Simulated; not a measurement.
# RaSi (CsCl type): how the settings move a single-point run

Aim: see which settings change the result for RaSi (CsCl type), by how much, and at what cost.

Computed with an electronic-structure code (reference: DFT PBE, scalar-relativistic, plane waves, PAW, unless a step's input says otherwise).

3 further runs of the same task are left out: 3 that didn't finish.

## 1. The starting structure

The structure is cubic, space group Pm-3m (No. 221). The conventional cell has a = 4.122 Å, b = 4.122 Å, c = 4.122 Å, α = 90.00°, β = 90.00°, γ = 90.00°. Ra (site symmetry m-3m) has 8 Si at 3.57 Å as nearest neighbours. Si (site symmetry m-3m) has 8 Ra at 3.57 Å as nearest neighbours.

As a file:

```
CELL_PARAMETERS angstrom
4.12250 0.00000 0.00000
0.00000 4.12250 0.00000
0.00000 0.00000 4.12250
ATOMIC_POSITIONS crystal
Ra 0.00000 0.00000 0.00000
Si 0.50000 0.50000 0.50000
```

## 2. Reference

input.yaml reads:

```yaml
crystal:
  lattice:
    - [4.1224972519, 0.0, 0.0]
    - [0.0, 4.1224972519, 0.0]
    - [0.0, 0.0, 4.1224972519]
  atoms:
    - { symbol: Ra, position: [0.0, 0.0, 0.0] }
    - { symbol: Si, position: [0.5, 0.5, 0.5] }
basis:
  ecutwfc: 600
  ecutrho_ratio: 5
kpoints:
  mp_grid: { grid: [8, 8, 8] }
hamiltonian:
  xc: pbe
scf:
  occupations: { method: gaussian, width: 0.05 }
output:
  forces: true
  stress: true
  eigenvalues: true
```

Launch:

```sh
$ dft run input.yaml --threads 2 --pin off --max-ram 3072MiB --backend cpu --events-out ev --progress --plain --runs-dir out
```

Excerpt of the output:

```text
[...]
Basis set: ecut = 600 eV, 2325 PW (Γ), exchange–correlation on 80×80×80 points (8 copies of the dense FFT grid, shifted against one another)
[...]
k-points: 35 of 512
[...]
SCF iter   1: F=—  HF=-15993.722740 eV  |F-HF|=—  |Δ(HF+E_count)|=         —  Δρ=1.14e-2  dr2=9.11e-2  ethr=3.10e-3  ⟨swp⟩=7.1  Hψ=3544  notcnv=0
preconditioner: auto → Resta (q_TF=auto, 2.282 Å⁻¹)  ε∞=3.4  [insulator: Δε(μ)=0.085 eV  Ē_g=9.902 eV  σ=0.050 eV  W_gap=0.70  n_scr=18 (ndim 8)  ℏωp=15.4 eV  f_vac=0.000  D(μ)=1.65/eV (n_scr^D=6)  ε∞_Penn≈3.4]
SCF iter   2: F=—  HF=-15993.723485 eV  |F-HF|=—  |Δ(HF+E_count)|=   7.45e-4  Δρ=6.67e-3  dr2=3.10e-2  ethr=3.80e-4  ⟨swp⟩=2.0  Hψ=973  notcnv=0  defer=5
[...]
SCF iter   5: F=—  HF=-15993.732168 eV  |F-HF|=—  |Δ(HF+E_count)|=   9.17e-6  Δρ=4.09e-5  dr2=7.37e-7  ethr=1.69e-7  ⟨swp⟩=2.6  Hψ=760  notcnv=0  defer=5
SCF iter   6: F=-15993.732169 eV  HF=-15993.732169 eV  |F-HF|=1.91e-8  |Δ(HF+E_count)|=   8.13e-7  Δρ=9.08e-6  dr2=5.20e-8  ethr=4.17e-10  ⟨swp⟩=8.8  Hψ=3320  notcnv=0
[...]
SCF converged after 6 iterations
Free energy (F): -15993.732169 eV
[...]
E sigma→0 (E₀):  -15993.731129 eV
[...]
Fermi energy:    9.013878 eV
[...]
  P = ⅓ Tr σ = 0.0001 GPa (0.001 kbar)
[...]
```

Run time: 2.4 s. Hardware: 2 threads of an Arm CPU, shared host; peak memory 0.47 GiB.

## 3. Changing settings: mp_grid.grid [5, 5, 5]

Edit input.yaml of step 2 so:

```diff
@@ -12,3 +12,3 @@
 kpoints:
-  mp_grid: { grid: [8, 8, 8] }
+  mp_grid: { grid: [5, 5, 5] }
 hamiltonian:
@@ -20,2 +20 @@
   stress: true
-  eigenvalues: true
```

Launch:

```sh
$ dft run input.yaml --threads 2 --pin off --max-ram 3072MiB --backend cpu --events-out ev --progress --plain --runs-dir out
```

The program printed (excerpt; [...] marks lines left out):

```text
Warning: RAYON_NUM_THREADS=2 ignored (pool sized by the plan → 2); use --threads N
[...]
Pseudopotentials: kind: paw
Pseudopotential: Ra, paw, valence charge 20, recommended cutoff 540 eV (normal), Ra.paw
Pseudopotential: Si, paw, valence charge 4, recommended cutoff 420 eV (normal), Si.paw
Functional definition: PBE
[...]
Crystal: 2 atoms, lattice volume = 70.062 Å³
Basis set: ecut = 600 eV, 2325 PW (Γ), exchange–correlation on 80×80×80 points (8 copies of the dense FFT grid, shifted against one another)
Bands: 16, of which v1, the nominal top of the filled ones, is band 12 counted from 1 (11 counted from 0)
Symmetry: 48 space group operations
Space group: Pm-3m (ITA 221), of the structure as read, at distance tolerance 4.1e-5 Å
k-points: 10 of 125
[...]
SCF iter   1: F=—  HF=-15993.703901 eV  |F-HF|=—  |Δ(HF+E_count)|=         —  Δρ=1.15e-2  dr2=9.50e-2  ethr=3.10e-3  ⟨swp⟩=7.0  Hψ=1007  notcnv=0
[...]
SCF iter   6: F=-15993.711556 eV  HF=-15993.711556 eV  |F-HF|=2.37e-8  |Δ(HF+E_count)|=   2.99e-7  Δρ=8.00e-6  dr2=2.93e-8  ethr=4.17e-10  ⟨swp⟩=5.9  Hψ=644  notcnv=0
[...]
SCF converged after 6 iterations
Free energy (F): -15993.711556 eV
[...]
E sigma→0 (E₀):  -15993.707812 eV
Entropy (-TS):   -0.007489 eV (-3.744 meV/atom)
Fermi energy:    8.907307 eV
[...]
--- Forces (eV/Å), atoms counted from 1 ---
  atom   1  Ra    -0.00000000     0.00000000    -0.00000000
  atom   2  Si    -0.00000000     0.00000000     0.00000000
[...]
--- Stress (GPa, compression-positive) ---
       -0.201878       0.000000       0.000000
        0.000000      -0.201878      -0.000000
        0.000000       0.000000      -0.201878
  P = ⅓ Tr σ = -0.2019 GPa (-2.019 kbar)
```

Wall time 0.91 s (2 threads of an Arm CPU, shared host); peak memory 0.41 GiB.

Changing the k-point mesh moves the energy by +10.3 meV/atom. The energy is not variational in the mesh, so the sign tells nothing. Cost: 0.91 s against 2.4 s. These settings are too coarse to quote as the system's properties.

## 4. Variant: scf.algorithm direct_min

Edit input.yaml of step 2 so:

```diff
@@ -17,2 +17,3 @@
   occupations: { method: gaussian, width: 0.05 }
+  algorithm: direct_min
 output:
@@ -20,2 +21 @@
   stress: true
-  eigenvalues: true
```

Launch:

```sh
$ dft run input.yaml --threads 2 --pin off --max-ram 3072MiB --backend cpu --events-out ev --progress --plain --runs-dir out
```

The program printed (excerpt; [...] marks lines left out):

```text
Warning: RAYON_NUM_THREADS=2 ignored (pool sized by the plan → 2); use --threads N
[...]
[... 4 set-up lines as earlier in the session ...]
[...]
Crystal: 2 atoms, lattice volume = 70.062 Å³
Basis set: ecut = 600 eV, 2325 PW (Γ), exchange–correlation on 80×80×80 points (8 copies of the dense FFT grid, shifted against one another)
Bands: 16, of which v1, the nominal top of the filled ones, is band 12 counted from 1 (11 counted from 0)
[... 2 set-up lines as earlier in the session ...]
k-points: 35 of 512
[...]
SCF iter   1: F=—  HF=-15993.722816 eV  |F-HF|=—  |Δ(HF+E_count)|=         —  Δρ=1.14e-2  dr2=9.18e-2  ethr=3.75e-4  ⟨swp⟩=8.2  Hψ=3817  notcnv=0
[...]
SCF converged after 4 iterations
Stability not checked: this state was not tested for a lower state beside it, because a direct minimisation reached the state, and no test of it is asked (direct_minimisation; see scf.lower_state_search)
Free energy (F): -15993.732169 eV
[...]
E sigma→0 (E₀):  -15993.731129 eV
Entropy (-TS):   -0.002081 eV (-1.040 meV/atom)
Fermi energy:    9.013938 eV
[...]
--- Forces (eV/Å), atoms counted from 1 ---
  atom   1  Ra    -0.00000000    -0.00000000     0.00000000
  atom   2  Si     0.00000000    -0.00000000    -0.00000000
[...]
--- Stress (GPa, compression-positive) ---
        0.000154      -0.000000       0.000000
        0.000000       0.000154       0.000000
        0.000000       0.000000       0.000154
  P = ⅓ Tr σ = 0.0002 GPa (0.002 kbar)
--- Band table (eV; the first three rows and the last of 35) ---
  k-point 0: bands = ["-54.6624", "-54.6624", "-54.6545", "-54.6545", "-54.6545", "-20.7109", "-2.2156", "-2.2156", "-2.2156", "1.4373", "9.7319", "9.7319", "10.1723", "10.1723", "10.1723", "12.5710"]
[...]
```

It took 5.5 s on 2 threads of an Arm CPU, shared host; peak memory 0.51 GiB.

The changed solver doesn't alter the result here (within 0.5 meV/atom). Cost: 4 SCF cycles against 6, 5.5 s against 2.4 s.

## 5. Changing settings: xc_grid 3

Edit input.yaml of step 2 so:

```diff
@@ -11,2 +11,3 @@
   ecutrho_ratio: 5
+  xc_grid: 3
 kpoints:
@@ -20,2 +21 @@
   stress: true
-  eigenvalues: true
```

Launch:

```sh
$ dft run input.yaml --threads 2 --pin off --max-ram 3072MiB --backend cpu --events-out ev --progress --plain --runs-dir out
```

The program printed (excerpt; [...] marks lines left out):

```text
Warning: RAYON_NUM_THREADS=2 ignored (pool sized by the plan → 2); use --threads N
[...]
[... 4 set-up lines as earlier in the session ...]
[...]
Crystal: 2 atoms, lattice volume = 70.062 Å³
Basis set: ecut = 600 eV, 2325 PW (Γ), exchange–correlation on 120×120×120 points (27 copies of the dense FFT grid, shifted against one another)
Bands: 16, of which v1, the nominal top of the filled ones, is band 12 counted from 1 (11 counted from 0)
[... 2 set-up lines as earlier in the session ...]
k-points: 35 of 512
[...]
SCF iter   1: F=—  HF=-15993.722742 eV  |F-HF|=—  |Δ(HF+E_count)|=         —  Δρ=1.14e-2  dr2=9.11e-2  ethr=3.10e-3  ⟨swp⟩=7.1  Hψ=3544  notcnv=0
[...]
SCF iter   6: F=-15993.732170 eV  HF=-15993.732170 eV  |F-HF|=1.90e-8  |Δ(HF+E_count)|=   8.11e-7  Δρ=9.09e-6  dr2=5.22e-8  ethr=4.17e-10  ⟨swp⟩=5.8  Hψ=2281  notcnv=0
[...]
SCF converged after 6 iterations
Free energy (F): -15993.732170 eV
[...]
E sigma→0 (E₀):  -15993.731130 eV
Entropy (-TS):   -0.002080 eV (-1.040 meV/atom)
Fermi energy:    9.013878 eV
[...]
--- Forces (eV/Å), atoms counted from 1 ---
  atom   1  Ra    -0.00000000    -0.00000000    -0.00000000
  atom   2  Si    -0.00000000     0.00000000     0.00000000
[...]
--- Stress (GPa, compression-positive) ---
        0.000071      -0.000000       0.000000
       -0.000000       0.000071       0.000000
        0.000000       0.000000       0.000071
  P = ⅓ Tr σ = 0.0001 GPa (0.001 kbar)
```

Run time: 2.1 s. Hardware: 2 threads of an Arm CPU, shared host; peak memory 0.53 GiB.

Changing the numerical grids leaves the energy as it was (0.0 meV/atom).

## 6. Changing settings: mp_grid.shift [0.5, 0.5, 0.5]

Edit input.yaml of step 2 so:

```diff
@@ -12,3 +12,3 @@
 kpoints:
-  mp_grid: { grid: [8, 8, 8] }
+  mp_grid: { grid: [8, 8, 8], shift: [0.5, 0.5, 0.5] }
 hamiltonian:
@@ -20,2 +20 @@
   stress: true
-  eigenvalues: true
```

Launch:

```sh
$ dft run input.yaml --threads 2 --pin off --max-ram 3072MiB --backend cpu --events-out ev --progress --plain --runs-dir out
```

The program printed (excerpt; [...] marks lines left out):

```text
Warning: RAYON_NUM_THREADS=2 ignored (pool sized by the plan → 2); use --threads N
[...]
[... 4 set-up lines as earlier in the session ...]
[...]
Crystal: 2 atoms, lattice volume = 70.062 Å³
Basis set: ecut = 600 eV, 2325 PW (Γ), exchange–correlation on 80×80×80 points (8 copies of the dense FFT grid, shifted against one another)
Bands: 16, of which v1, the nominal top of the filled ones, is band 12 counted from 1 (11 counted from 0)
[... 2 set-up lines as earlier in the session ...]
k-points: 20 of 512
[...]
SCF iter   1: F=—  HF=-15993.726938 eV  |F-HF|=—  |Δ(HF+E_count)|=         —  Δρ=1.15e-2  dr2=9.42e-2  ethr=3.10e-3  ⟨swp⟩=7.3  Hψ=2063  notcnv=0
[...]
SCF iter   7: F=-15993.735716 eV  HF=-15993.735716 eV  |F-HF|=1.71e-9  |Δ(HF+E_count)|=   6.54e-8  Δρ=2.89e-6  dr2=5.14e-9  ethr=4.17e-10  ⟨swp⟩=5.0  Hψ=1259  notcnv=0
[...]
SCF converged after 7 iterations
Free energy (F): -15993.735716 eV
[...]
E sigma→0 (E₀):  -15993.734075 eV
Entropy (-TS):   -0.003284 eV (-1.642 meV/atom)
Fermi energy:    8.937391 eV
[...]
--- Forces (eV/Å), atoms counted from 1 ---
  atom   1  Ra     0.00000000    -0.00000000    -0.00000000
  atom   2  Si    -0.00000000     0.00000000     0.00000000
[...]
--- Stress (GPa, compression-positive) ---
       -0.140244       0.000000       0.000000
       -0.000000      -0.140244       0.000000
        0.000000       0.000000      -0.140244
  P = ⅓ Tr σ = -0.1402 GPa (-1.402 kbar)
```

Wall time 1.4 s (2 threads of an Arm CPU, shared host); peak memory 0.45 GiB.

Changing the k-point mesh moves the energy by -1.8 meV/atom. Sampling errors of the energy have no fixed sign. Cost: 7 SCF cycles against 6, 1.4 s against 2.4 s.

## 7. Changed: n_extra_bands 8

Edit input.yaml of step 2 so:

```diff
@@ -17,2 +17,3 @@
   occupations: { method: gaussian, width: 0.05 }
+  n_extra_bands: 8
 output:
@@ -20,2 +21 @@
   stress: true
-  eigenvalues: true
```

Launch:

```sh
$ dft run input.yaml --threads 2 --pin off --max-ram 3072MiB --backend cpu --events-out ev --progress --plain --runs-dir out
```

The program printed (excerpt; [...] marks lines left out):

```text
Warning: RAYON_NUM_THREADS=2 ignored (pool sized by the plan → 2); use --threads N
scf.n_extra_bands = 8 over 12 filled bands (N_el = 24.0): the run solves 20 bands
[...]
[... 4 set-up lines as earlier in the session ...]
[...]
Crystal: 2 atoms, lattice volume = 70.062 Å³
Basis set: ecut = 600 eV, 2325 PW (Γ), exchange–correlation on 80×80×80 points (8 copies of the dense FFT grid, shifted against one another)
Bands: 20, of which v1, the nominal top of the filled ones, is band 12 counted from 1 (11 counted from 0)
[... 2 set-up lines as earlier in the session ...]
k-points: 35 of 512
[...]
SCF iter   1: F=—  HF=-15993.722879 eV  |F-HF|=—  |Δ(HF+E_count)|=         —  Δρ=1.14e-2  dr2=9.09e-2  ethr=3.10e-3  ⟨swp⟩=7.4  Hψ=4472  notcnv=0  defer=6
[...]
SCF iter   6: F=-15993.732169 eV  HF=-15993.732169 eV  |F-HF|=1.31e-8  |Δ(HF+E_count)|=   1.55e-7  Δρ=7.15e-6  dr2=2.58e-8  ethr=4.17e-10  ⟨swp⟩=5.8  Hψ=2391  notcnv=0
[...]
SCF converged after 6 iterations
Free energy (F): -15993.732169 eV
[...]
E sigma→0 (E₀):  -15993.731129 eV
Entropy (-TS):   -0.002080 eV (-1.040 meV/atom)
Fermi energy:    9.013892 eV
[...]
--- Forces (eV/Å), atoms counted from 1 ---
  atom   1  Ra    -0.00000000    -0.00000000    -0.00000000
  atom   2  Si    -0.00000000     0.00000000     0.00000000
[...]
--- Stress (GPa, compression-positive) ---
        0.000111      -0.000000       0.000000
        0.000000       0.000111       0.000000
        0.000000       0.000000       0.000111
  P = ⅓ Tr σ = 0.0001 GPa (0.001 kbar)
```

Wall time 2.2 s (2 threads of an Arm CPU, shared host); peak memory 0.48 GiB.

Energy and cycle count are those of the reference, so the change (band count) left the result and the number of cycles as they were.

## 8. Side by side

```
                             run     ending   energy change  pressure (GPa)  gap (eV)  force (eV/Å)  cycles    time
                       reference  converged               0             0.0      0.00          0.00       6   2.4 s
       1: mp_grid.grid [5, 5, 5]  converged  +10.3 meV/atom            -0.2      0.00          0.00       6  0.91 s
     2: scf.algorithm direct_min  converged    0.0 meV/atom             0.0      0.00          0.00       4   5.5 s
                    3: xc_grid 3  converged    0.0 meV/atom             0.0      0.00          0.00       6   2.1 s
4: mp_grid.shift [0.5, 0.5, 0.5]  converged   -1.8 meV/atom            -0.1      0.00          0.00       7   1.4 s
              5: n_extra_bands 8  converged    0.0 meV/atom             0.0      0.00          0.00       6   2.2 s
```

Residual by cycle in the longest SCF loop of each run; runs are numbered as in the table. The quantity is the density residual dr2, in eV.

```
cycle  reference    run 1   run 2    run 3   run 4    run 5
    1     0.0911    0.095  0.0918   0.0911  0.0942   0.0909
    2      0.031   0.0308  0.0111    0.031  0.0408    0.029
    3    0.00125  0.00133  3.8e-5  0.00125  0.0018  0.00101
    4     4.1e-5   1.8e-5  2.9e-8   4.1e-5  1.6e-4   1.3e-5
    5     7.4e-7   8.9e-7       -   7.4e-7  5.3e-6   8.2e-7
    6     5.2e-8   2.9e-8       -   5.2e-8  4.0e-7   2.6e-8
    7          -        -       -        -  5.1e-9        -
```

What this shows: Of the converged runs whose energies compare with the reference's, «mp_grid.grid [5, 5, 5]» moves the energy most (+10.3 meV/atom). Of the variants the dearest is «scf.algorithm direct_min» (5.5 s), the cheapest «mp_grid.grid [5, 5, 5]» (0.91 s), on a shared host.
